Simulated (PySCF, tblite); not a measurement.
# C5H9GeNO: geometry, infrared bands and NMR shifts

Aim: predict the infrared bands and NMR shifts of C5H9GeNO (`NC(=O)C1=C[C@@H]([GeH3])C1`).

Computed with tblite 0.8.0 and PySCF 2.14.0, with density-fitted response routines of our own, on a single molecule in the gas phase. Atoms count from 0, in the outputs and in this text.

### Step 1. Starting geometry

17 atoms, charge 0, multiplicity 1; geometry from: force field or distance geometry start.

Bonds of the start (Å): N0–C1 1.44, C1–O2 1.26, C1–C3 1.48, C3–C4 1.30, C4–C5 1.47, C5–Ge6 1.93, C5–C7 1.51, C7–C3 1.47, N0–H8 1.06, N0–H9 1.05, C4–H10 1.11, C5–H11 1.13, Ge6–H12 1.58, Ge6–H13 1.55, Ge6–H14 1.55, C7–H15 1.13, C7–H16 1.11.

### Step 2. Geometry optimisation with GFN2-xTB

What the job is given:

```
{"job": {"kind": "relax", "xc": "GFN2-xTB", "basis": "xTB"}, "charge": 0, "multiplicity": 1}
N      3.056900    -0.103000     0.658300
C      2.153000    -0.672900    -0.309500
O      2.539700    -1.610500    -1.061900
C      0.762000    -0.195200    -0.436300
C     -0.291000    -0.471900    -1.140400
C     -1.185800     0.524300    -0.542800
Ge    -2.701500    -0.181700     0.427700
C      0.030600     0.845600     0.298200
H      2.701300     0.403100     1.515900
H      4.087800    -0.190000     0.501100
H     -0.465500    -1.202900    -1.952200
H     -1.456600     1.336700    -1.273400
H     -3.648400     1.019900     0.803600
H     -2.308500    -0.845700     1.770100
H     -3.547500    -1.112900    -0.484900
H     -0.169700     0.605800     1.379200
H      0.436000     1.863400     0.136300
```

Run with:

```
OMP_NUM_THREADS=1 python probes_run.py task.json out
```

One launch serves the whole session: the jobs run in the order shown.

Output:

```text
step      E/eV     max force
  0    -656.21392    4.698
  1    -656.55098    3.980
  2    -656.79243    1.211
  3    -656.87519    1.245
  4    -656.92549    1.035
  5    -656.96378    0.553
  6    -657.00286    0.448
  7    -657.02258    0.456
  8    -657.03717    0.294
  9    -657.04559    0.231
 10    -657.05363    0.236
 11    -657.06131    0.261
 12    -657.06886    0.226
 13    -657.07464    0.194
 14    -657.07866    0.172
 15    -657.08117    0.129
 16    -657.08307    0.111
 17    -657.08504    0.139
 18    -657.08729    0.128
 19    -657.08919    0.137
 20    -657.09057    0.120
 21    -657.09181    0.113
 22    -657.09344    0.120
 23    -657.09542    0.117
 24    -657.09723    0.113
 25    -657.09841    0.087
 26    -657.09916    0.073
 27    -657.09968    0.066
 28    -657.10012    0.050
 29    -657.10044    0.045
 30    -657.10071    0.042
 31    -657.10095    0.040
 32    -657.10113    0.027
 33    -657.10127    0.029
 34    -657.10141    0.030
 35    -657.10160    0.038
 36    -657.10186    0.040
 37    -657.10212    0.038
 38    -657.10237    0.043
 39    -657.10266    0.053
 40    -657.10317    0.073
 41    -657.10396    0.080
 42    -657.10485    0.066
 43    -657.10554    0.067
 44    -657.10601    0.055
 45    -657.10639    0.057
 46    -657.10682    0.056
 47    -657.10720    0.041
 48    -657.10745    0.059
 49    -657.10771    0.048
 50    -657.10806    0.057
 51    -657.10913    0.062
 52    -657.10971    0.064
 53    -657.11035    0.064
 54    -657.11076    0.049
 55    -657.11112    0.041
 56    -657.11137    0.030
 57    -657.11156    0.031
 58    -657.11171    0.039
 59    -657.11186    0.037
 60    -657.11200    0.031
 61    -657.11213    0.027
 62    -657.11225    0.028
 63    -657.11235    0.027
 64    -657.11243    0.023
 65    -657.11248    0.019
 66    -657.11253    0.018
 67    -657.11259    0.022
 68    -657.11264    0.018
 69    -657.11269    0.018
 70    -657.11273    0.014
 71    -657.11278    0.016
 72    -657.11283    0.021
 73    -657.11288    0.024
 74    -657.11294    0.024
 75    -657.11302    0.023
 76    -657.11310    0.020
 77    -657.11316    0.022
 78    -657.11322    0.023
 79    -657.11330    0.025
 80    -657.11338    0.020
 81    -657.11346    0.018
 82    -657.11353    0.020
 83    -657.11360    0.021
 84    -657.11367    0.021
 85    -657.11371    0.014
 86    -657.11374    0.014
 87    -657.11376    0.013
 88    -657.11381    0.019
 89    -657.11388    0.026
 90    -657.11396    0.023
 91    -657.11400    0.012
 92    -657.11402    0.012
 93    -657.11405    0.014
 94    -657.11410    0.021
 95    -657.11419    0.032
 96    -657.11431    0.037
 97    -657.11440    0.029
 98    -657.11445    0.012
 99    -657.11447    0.011
100    -657.11449    0.012
101    -657.11451    0.012
102    -657.11452    0.009
```

Along the way: (not every step is listed)

```csv
step,energy from step 0 (eV),largest force (eV/Å)
0,0.0000,4.6984
1,-0.3371,3.9798
2,-0.5785,1.2115
3,-0.6613,1.2448
4,-0.7116,1.0355
5,-0.7499,0.5528
6,-0.7889,0.4480
7,-0.8087,0.4560
8,-0.8232,0.2943
16,-0.8691,0.1105
24,-0.8833,0.1133
32,-0.8872,0.0274
40,-0.8892,0.0730
48,-0.8935,0.0588
56,-0.8974,0.0302
64,-0.8985,0.0228
72,-0.8989,0.0209
80,-0.8995,0.0201
88,-0.8999,0.0186
96,-0.9004,0.0375
97,-0.9005,0.0289
98,-0.9005,0.0122
99,-0.9005,0.0110
100,-0.9006,0.0118
101,-0.9006,0.0119
102,-0.9006,0.0091
```

Close pairs (by a distance rule), those that changed most:

```csv
bond,before (Å),after (Å),change (Å)
N0–C1,1.442,1.360,-0.081
Ge6–H12,1.575,1.497,-0.078
Ge6–H14,1.554,1.493,-0.061
Ge6–H13,1.548,1.493,-0.056
N0–H8,1.057,1.003,-0.054
C1–O2,1.263,1.214,-0.048
C5–Ge6,1.933,1.978,+0.045
C3–C4,1.297,1.341,+0.045
```

The end geometry stands in the next job.

### Step 3. Vibrational analysis with GFN2-xTB

What the job is given:

```
{"job": {"kind": "ir", "xc": "GFN2-xTB", "basis": "xTB"}, "charge": 0, "multiplicity": 1}
N      2.920238    -0.080797     0.642523
C      2.158214    -0.718356    -0.286823
O      2.583167    -1.643276    -0.949077
C      0.794997    -0.187220    -0.410599
C     -0.256149    -0.518460    -1.175077
C     -1.155121     0.518598    -0.582228
Ge    -2.695591    -0.195917     0.432679
C      0.064125     0.933704     0.284693
H      2.566189     0.679014     1.193778
H      3.865151    -0.392197     0.789592
H     -0.414740    -1.260452    -1.936428
H     -1.489037     1.282618    -1.287304
H     -3.384901     0.901323     1.183255
H     -2.234112    -1.215714     1.420401
H     -3.697291    -0.830667    -0.474674
H     -0.076144     0.804994     1.360356
H      0.444008     1.934836     0.083946
```

Output:

```text
mode    cm-1     km/mol
  1      56.2     10.17
  2      59.9      0.25
  3      98.5      0.94
  4     148.1      4.14
  5     199.0     17.86
  6     215.0      8.36
  7     232.2    201.57
  8     341.9      4.08
  9     399.4      5.63
 10     459.0     21.84
 11     492.8     26.70
 12     514.9     52.14
 13     545.1      9.65
 14     590.2     86.81
 15     667.7     31.78
 16     685.3     19.84
 17     762.9    467.04
 18     809.2     17.90
 19     851.8    128.44
 20     853.0    111.17
 21     936.0      4.04
 22     941.0     18.22
 23     986.8      7.37
 24    1005.2      2.39
 25    1021.6     21.88
 26    1048.1      4.19
 27    1113.6     20.49
 28    1153.5      9.11
 29    1183.9      7.95
 30    1192.8    127.58
 31    1242.2     29.63
 32    1314.8    127.65
 33    1443.1     73.55
 34    1450.2     66.96
 35    1650.8     96.10
 36    1727.7    468.82
 37    1987.8    145.30
 38    2074.1    444.48
 39    2092.9    425.07
 40    2926.5     39.85
 41    2946.9     45.55
 42    2987.5     37.58
 43    3121.8     21.78
 44    3480.3     16.43
 45    3556.6      3.82
```

Which atoms move in the most intense modes:

```csv
cm⁻¹,km/mol,atoms
232,201.6,"H8 53 %, H9 20 %, N0 11 %"
763,467.0,"H12 32 %, H13 32 %, H14 32 %"
852,128.4,"H12 52 %, H14 27 %, H13 18 %"
1315,127.7,"C1 35 %, C3 31 %, H9 11 %"
1728,468.8,"C1 63 %, O2 33 %"
1988,145.3,"H12 52 %, H14 25 %, H13 23 %"
2074,444.5,"H12 47 %, H14 32 %, H13 20 %"
2093,425.1,"H13 56 %, H14 42 %"
```

### Step 4. NMR shieldings: PBE0/pcSseg-1

The job, as its differences from that of step 3:

```diff
@@ -1,2 +1,2 @@
-{"job": {"kind": "ir", "xc": "GFN2-xTB", "basis": "xTB"}, "charge": 0, "multiplicity": 1}
+{"job": {"kind": "nmr", "xc": "PBE0", "basis": "pcSseg-1"}, "charge": 0, "multiplicity": 1}
 N      2.920238    -0.080797     0.642523
```

Level: GIAO PBE0/pcSseg-1 NMR shielding, non-relativistic, gas phase.

Output:

```text
coarse grid: 65864 points
cycle   1  E = -2401.8044965448  dE =  7.077e-01  |g| = 1.185e+00  |ddm| = 3.981e+00
cycle   2  E = -2401.2543464579  dE =  5.502e-01  |g| = 1.990e+00  |ddm| = 3.178e+00
cycle   3  E = -2401.9478287055  dE = -6.935e-01  |g| = 4.818e-01  |ddm| = 2.711e+00
cycle   4  E = -2401.9883970989  dE = -4.057e-02  |g| = 1.005e-01  |ddm| = 4.316e-01
cycle   5  E = -2401.9898087152  dE = -1.412e-03  |g| = 2.876e-02  |ddm| = 8.978e-02
cycle   6  E = -2401.9899689080  dE = -1.602e-04  |g| = 1.204e-02  |ddm| = 3.256e-02
cycle   7  E = -2401.9899997992  dE = -3.089e-05  |g| = 3.776e-03  |ddm| = 1.335e-02
cycle   8  E = -2401.9900030623  dE = -3.263e-06  |g| = 9.994e-04  |ddm| = 4.070e-03
final grid: 139632 points
cycle   9  E = -2401.9899379260  dE =  2.863e-07  |g| = 1.830e-03  |ddm| = 4.341e-03
cycle  10  E = -2401.9899360630  dE =  1.863e-06  |g| = 3.609e-03  |ddm| = 4.701e-03
cycle  11  E = -2401.9899385523  dE = -2.489e-06  |g| = 3.240e-04  |ddm| = 3.185e-03
cycle  12  E = -2401.9899385708  dE = -1.847e-08  |g| = 2.713e-05  |ddm| = 2.770e-04
cycle  13  E = -2401.9899385709  dE = -1.223e-10  |g| = 1.650e-05  |ddm| = 3.873e-05
converged SCF energy = -2401.9899385709

GIAO shielding tensors (ppm)
atom      isotropic    diamagn.    paramagn.     s11        s22        s33       span
  0 N      157.453     324.008    -166.554     66.072    164.673    241.615    175.543
  1 C       24.653     241.049    -216.396    -66.745     43.880     96.825    163.570
  2 O      -63.288     399.585    -462.873   -337.673   -201.343    349.152    686.825
  3 C       43.525     259.530    -216.005    -58.189     55.422    133.342    191.531
  4 C       29.183     250.890    -221.707    -72.255     10.026    149.779    222.034
  5 C      159.770     253.972     -94.202    141.119    161.788    176.402     35.283
  6 Ge    1548.169    2754.751   -1206.582   1444.876   1517.526   1682.105    237.229
  7 C      152.179     249.438     -97.259    140.465    151.433    164.640     24.176
  8 H       26.758      34.156      -7.398     21.170     27.560     31.544     10.373
  9 H       27.292      28.596      -1.305     23.111     23.439     35.325     12.215
 10 H       24.536      33.924      -9.388     22.975     24.791     25.841      2.866
 11 H       29.058      31.121      -2.063     24.172     27.781     35.223     11.051
 12 H       27.964      28.686      -0.722     21.478     22.773     39.640     18.163
 13 H       28.480      28.846      -0.366     22.016     24.156     39.268     17.251
 14 H       28.006      28.713      -0.707     21.377     22.641     40.001     18.624
 15 H       29.281      31.971      -2.690     24.768     30.535     32.539      7.770
 16 H       28.809      31.015      -2.206     25.183     27.428     33.816      8.632
```

Wall time 45 s (1 thread of Arm Neoverse V1, shared host); peak memory 1 GiB.

The references, computed at this level on geometries of the same kind, shield at (ppm): 1H TMS 31.72, 13C TMS 186.9, 15N NH3 267.7, 17O H2O 336.1, 73Ge GeMe4 1331. Their shielding less the atom's gives the shift. The references are single molecules in the gas phase, so shifts against H2O, NH3, PH3, H3PO4 or CFCl3 are not on the usual liquid scales and can be off by tens of ppm. Atoms listed in one row are averaged.

```csv
atoms,environment,σ (ppm),δ (ppm)
C1,amide carbonyl carbon,24.7,162.3
C4,β carbon of a C=C–C=O unit,29.2,157.7
C3,α carbon of a C=C–C=O unit,43.5,143.4
C7,allylic sp3 CH2,152.2,34.7
C5,allylic sp3 CH bonded to Ge,159.8,27.2
H10,hydrogen on a β carbon of a C=C–C=O unit,24.54,7.18
H8,hydrogen on an amide-type nitrogen,26.76,4.96
H9,hydrogen on an amide-type nitrogen,27.29,4.43
"H12, H13, H14",hydrogen on a germanium bonded to C,28.15,3.57
H16,hydrogen on an allylic sp3 CH2,28.81,2.91
H11,hydrogen on an allylic sp3 CH bonded to Ge,29.06,2.66
H15,hydrogen on an allylic sp3 CH2,29.28,2.44
N0,amide-type nitrogen,157.5,110.3
O2,amide-type carbonyl oxygen,-63.3,399.4
Ge6,"germanium bonded to C, 3 H",1548,-217
```

Charges from the same density, by scheme (e):

```csv
atoms,Mulliken,IAO,Hirshfeld,ESP fit
N0,-0.41,-0.51,-0.18,-0.86
C1,0.47,0.43,0.16,0.66
O2,-0.42,-0.50,-0.31,-0.55
C3,-0.24,-0.07,-0.02,-0.02
C4,0.03,-0.11,-0.02,-0.25
C5,-0.51,-0.33,-0.10,0.05
Ge6,0.30,0.47,0.30,0.15
C7,-0.06,-0.27,-0.08,-0.33
```

Mayer bond orders: N0–C1 1.20, C1–O2 1.95, C1–C3 0.93, C3–C4 1.70, C4–C5 1.00, C5–Ge6 0.85, C5–C7 1.00, C7–C3 1.03.

Ring of atoms C3, C4, C5, C7: NICS(0) -1.0, NICS(1) -2.5, NICS(1)zz -0.6 ppm (means of both faces).

### Step 5. Results

```
                                                              quantity                                         value
                             strongest single infrared mode (GFN2-xTB)                         1728 cm⁻¹, 469 km/mol
                                          zero-point energy (GFN2-xTB)                                 76.6 kcal/mol
                                13C shifts against TMS (PBE0/pcSseg-1)           162.3, 157.7, 143.4, 34.7, 27.2 ppm
1H shifts against TMS (PBE0/pcSseg-1, means over atoms taken as alike)  7.18, 4.96, 4.43, 3.57, 2.91, 2.66, 2.44 ppm
                                15N shifts against NH3 (PBE0/pcSseg-1)                                     110.3 ppm
                                17O shifts against H2O (PBE0/pcSseg-1)                                     399.4 ppm
                             73Ge shifts against GeMe4 (PBE0/pcSseg-1)                                      -217 ppm
```

The optimisation took 102 steps and gained 0.901 eV; among the close pairs (by a distance rule), N0–C1 changed most, from 1.442 to 1.360 Å. All 45 modes are real, so the xTB geometry is a minimum. The strongest single mode, at 1728 cm⁻¹, moves mainly C1 and O2. GFN2-xTB is a fitted tight-binding method: band positions and strengths are rough. Its intensities can rank the bands wrongly. C1 (amide carbonyl carbon) lies farthest downfield among carbon, at 162.3 ppm; it is a carbonyl in resonance with an O or N lone pair, the region of acids, esters and amides. The most deshielded hydrogen is H10 (hydrogen on a β carbon of a C=C–C=O unit), at 7.18 ppm: olefinic region. At PBE0/pcSseg-1: The widest tensor belongs to O2: span 687 ppm, with a paramagnetic part of -463 ppm. Spin-orbit coupling is left out, which matters for shieldings and couplings at and beside the heavy atoms.
